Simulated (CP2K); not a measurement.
**PM3 run of GeNH4O (SMILES [NH][GeH2][OH])**

What is the vertical electron affinity of GeNH4O at PM3? 

The calculation is run with CP2K 2026.2.

7 further runs of the same task are left out: 2 that didn't finish, 5 set aside as unsound or not needed. Runs told in other sessions of the task aren't counted.

### Step 1. The system as given

The species is GeNH4O (7 atoms), meant as a doublet with charge 0. SMILES: `[NH][GeH2][OH]`. The shape is that of a PBE0-D4/def2-TZVP optimisation. This is one conformer, not always the lowest.

Bond lengths: N1–Ge2 1.860 Å, Ge2–O3 1.772 Å, N1–H4 1.025 Å, Ge2–H5 1.544 Å, Ge2–H6 1.536 Å, O3–H7 0.961 Å. Angles: N1–Ge2–O3 106.5°, N1–Ge2–H5 107.6°, N1–Ge2–H6 113.8°, O3–Ge2–H5 110.8°, O3–Ge2–H6 105.4°, Ge2–N1–H4 110.2°, Ge2–O3–H7 111.8°, H5–Ge2–H6 112.6°.

### Step 2. The energy at PM3

calc.inp reads:

```
&FORCE_EVAL
   METHOD QS
   &DFT
      CHARGE 0
      MULTIPLICITY 2
      SPIN_POLARIZED T
      # Quickstep
      &QS
         METHOD PM3
         EPS_DEFAULT 1.0E-10
         &SE
            &COULOMB
               CUTOFF [angstrom] 50
               RC_RANGE [angstrom] 0
            &END
            &EXCHANGE
               CUTOFF [angstrom] 50
               RC_RANGE [angstrom] 0
            &END
         &END
      &END
      &POISSON
         PERIODIC NONE
         POISSON_SOLVER ANALYTIC
      &END
      &SCF
         SCF_GUESS ATOMIC
         EPS_SCF 1.0E-07
         MAX_SCF 100
         ADDED_MOS 8
         &DIAGONALIZATION
            ALGORITHM STANDARD
         &END
         &MIXING
            METHOD DIRECT_P_MIXING
            ALPHA 0.4
         &END
      &END
      &PRINT
         &MOMENTS
            PERIODIC F
            REFERENCE COM
            MAX_MOMENT 1
         &END
         &MO ON
            ENERGIES T
            OCCUPATION_NUMBERS T
            NDIGITS 6
            &EACH
               QS_SCF 0
            &END
            ADD_LAST NUMERIC
         &END
         &HIRSHFELD OFF
         &END
      &END
   &END
   # atoms, cell and kinds
   &SUBSYS
      &CELL
         ABC [angstrom] 13.7 12.9 12.4
         PERIODIC NONE
      &END
      &COORD
         N     -1.180000    -0.629600    -0.704300
         Ge     0.091800     0.357900     0.227300
         O      1.488100    -0.708500     0.454200
         H     -2.073700    -0.127300    -0.724700
         H      0.468500     1.575300    -0.644200
         H     -0.348300     0.758200     1.642900
         H      1.614800    -1.294000    -0.296700
      &END
      &TOPOLOGY
         &CENTER_COORDINATES
         &END
      &END
   &END
&END

&GLOBAL
   PROJECT calc
   RUN_TYPE ENERGY
   PRINT_LEVEL MEDIUM
&END
```

Launch:

```sh
$ OMP_NUM_THREADS=1 cp2k.psmp -i calc.inp -o calc.out
```

Output, cut to the lines that bear on the results:

```text
CP2K| version string:                                       CP2K version 2026.2
[...]
 GLOBAL| Method name                                                        CP2K
[...]
 GLOBAL| Run type                                                         ENERGY
[...]
 *** WARNING in qs_environment.F:2191 :: More ADDED_MOs requested for beta ***
 *** spin than available.                                                  ***
 *** WARNING in qs_environment.F:2210 :: More added MOs requested than     ***
 *** available. The full set of unoccupied MOs will be used. Use           ***
 *** 'ADDED_MOS -1' to always use all available MOs and to get rid of this ***
[...]
                             - Atoms:                                          7
[...]
                             - Spherical basis functions:                     16
[...]
 Number of electrons:                                                         10
[...]
     1 P_Mix/Diag. 0.40E+00    0.0     0.38595663       -18.4338297139 -1.84E+01
[...]
    34 DIIS/Diag.  0.74E-07    0.0     0.00000006       -22.2051138649 -1.24E-13
  *** SCF run converged in    34 steps ***
  Core-core repulsion energy [eV]:                            784.74528715190513
  Core Hamiltonian energy [eV]:                              -965.22211983361615
  Two-electron integral energy [eV]:                         -847.51008855053692
  Electronic energy [eV]:                                   -1388.97716410888461
  Total energy [eV]:                                         -604.23187695697948
  Atomic reference energy [eV]:                               603.66624501279750
  Heat of formation [kcal/mol]:                               -13.04378353751608
[...]
 SE_DIPOLE| Moment [Debye]          1.42260838      -1.81295947       0.43639004
 SE_DIPOLE| Derivative [a.u.]       0.00000000       0.00000000       0.00000000
 ENERGY| Total FORCE_EVAL ( QS ) energy [hartree]            -22.205113864923714
[...]
```

Run time: 1.3 s. Hardware: 1 thread of Intel Xeon Platinum 8259CL at 2.50GHz (Skylake/Cascade Lake), shared host; peak memory 0.19 GiB.

### Step 3. The singlet anion at the same level

calc.inp reads:

```
&FORCE_EVAL
    METHOD QUICKSTEP
    &DFT
        CHARGE -1
        &QS
            METHOD PM3
            EPS_DEFAULT 1.0E-10
            &SE
                &COULOMB
                    CUTOFF [angstrom] 50
                    RC_RANGE [angstrom] 0
                &END COULOMB
                &EXCHANGE
                    CUTOFF [angstrom] 50
                    RC_RANGE [angstrom] 0
                &END EXCHANGE
            &END SE
        &END QS
        &POISSON
            PERIODIC NONE
            POISSON_SOLVER ANALYTIC
        &END POISSON
        &SCF
            SCF_GUESS ATOMIC
            EPS_SCF 1.0E-07
            MAX_SCF 100
            ADDED_MOS 8
            &DIAGONALIZATION
                ALGORITHM STANDARD
            &END DIAGONALIZATION
            &MIXING
                METHOD DIRECT_P_MIXING
                ALPHA 0.4
            &END MIXING
        &END SCF
        &PRINT
            &MOMENTS
                PERIODIC F
                REFERENCE COM
                MAX_MOMENT 1
            &END MOMENTS
            &MO ON
                ENERGIES T
                OCCUPATION_NUMBERS T
                NDIGITS 6
                &EACH
                    QS_SCF 0
                &END EACH
                ADD_LAST NUMERIC
            &END MO
            &HIRSHFELD OFF
            &END HIRSHFELD
        &END PRINT
    &END DFT
    &SUBSYS
        &CELL
            ABC 13.7 12.9 12.4
            PERIODIC NONE
        &END CELL
        &COORD
            N     -1.180000    -0.629600    -0.704300
            Ge     0.091800     0.357900     0.227300
            O      1.488100    -0.708500     0.454200
            H     -2.073700    -0.127300    -0.724700
            H      0.468500     1.575300    -0.644200
            H     -0.348300     0.758200     1.642900
            H      1.614800    -1.294000    -0.296700
        &END COORD
        &TOPOLOGY
            &CENTER_COORDINATES
            &END CENTER_COORDINATES
        &END TOPOLOGY
    &END SUBSYS
&END FORCE_EVAL

&GLOBAL
    PROJECT calc
    RUN_TYPE ENERGY
    PRINT_LEVEL MEDIUM
&END GLOBAL
```

Launch:

```sh
$ OMP_NUM_THREADS=1 cp2k.psmp -i calc.inp -o calc.out
```

Output, cut to the lines that bear on the results:

```text
CP2K| version string:                                       CP2K version 2026.2
[...]
 GLOBAL| Method name                                                        CP2K
[...]
 GLOBAL| Run type                                                         ENERGY
[...]
 *** WARNING in qs_environment.F:2210 :: More added MOs requested than     ***
 *** available. The full set of unoccupied MOs will be used. Use           ***
 *** 'ADDED_MOS -1' to always use all available MOs and to get rid of this ***
[...]
                             - Atoms:                                          7
[...]
                             - Spherical basis functions:                     16
[...]
 Number of electrons:                                                         20
[...]
     1 P_Mix/Diag. 0.40E+00    0.0     0.77600529       -18.6510904901 -1.87E+01
[...]
    28 DIIS/Diag.  0.28E-07    0.0     0.00000004       -22.2479292634 -7.11E-15
  *** SCF run converged in    28 steps ***
  Core-core repulsion energy [eV]:                            784.74528715190513
  Core Hamiltonian energy [eV]:                              -999.27032012230825
  Two-electron integral energy [eV]:                         -781.74382045987920
  Electronic energy [eV]:                                   -1390.14223035224791
  Total energy [eV]:                                         -605.39694320034278
  Atomic reference energy [eV]:                               603.66624501279750
  Heat of formation [kcal/mol]:                               -39.91085149859737
[...]
 SE_DIPOLE| Moment [Debye]         -1.87494260      -2.51889068      -1.35055521
 SE_DIPOLE| Derivative [a.u.]       0.00000000       0.00000000       0.00000000
 ENERGY| Total FORCE_EVAL ( QS ) energy [hartree]            -22.247929263416669
[...]
```

It took 1.3 s on 1 thread of Intel Xeon Platinum 8259CL at 2.50GHz (Skylake/Cascade Lake), shared host; peak memory 0.19 GiB.

### Step 4. Summary of results

Level: PM3.

| quantity | value |
| --- | --- |
| doublet GeNH4O: total energy | -22.20511 Eh |
| doublet GeNH4O: dipole moment | 2.35 D |
| doublet GeNH4O: HOMO energy (highest over α and β) | -10.04 eV |
| doublet GeNH4O: LUMO energy (lowest over α and β) | -0.35 eV |
| doublet GeNH4O: heat of formation | -13.0 kcal/mol |
| singlet anion: total energy | -22.24793 Eh |
| singlet anion: HOMO energy | -2.33 eV |
| singlet anion: LUMO energy | 5.65 eV |
| singlet anion: HOMO–LUMO gap | 7.97 eV |
| singlet anion: heat of formation | -39.9 kcal/mol |
| vertical electron affinity (to the singlet anion) | 1.165 eV |

**Reading.** At fixed nuclei the extra electron is bound by 1.17 eV (27 kcal/mol). A minimal valence basis can't be trusted even for the sign of an electron affinity.
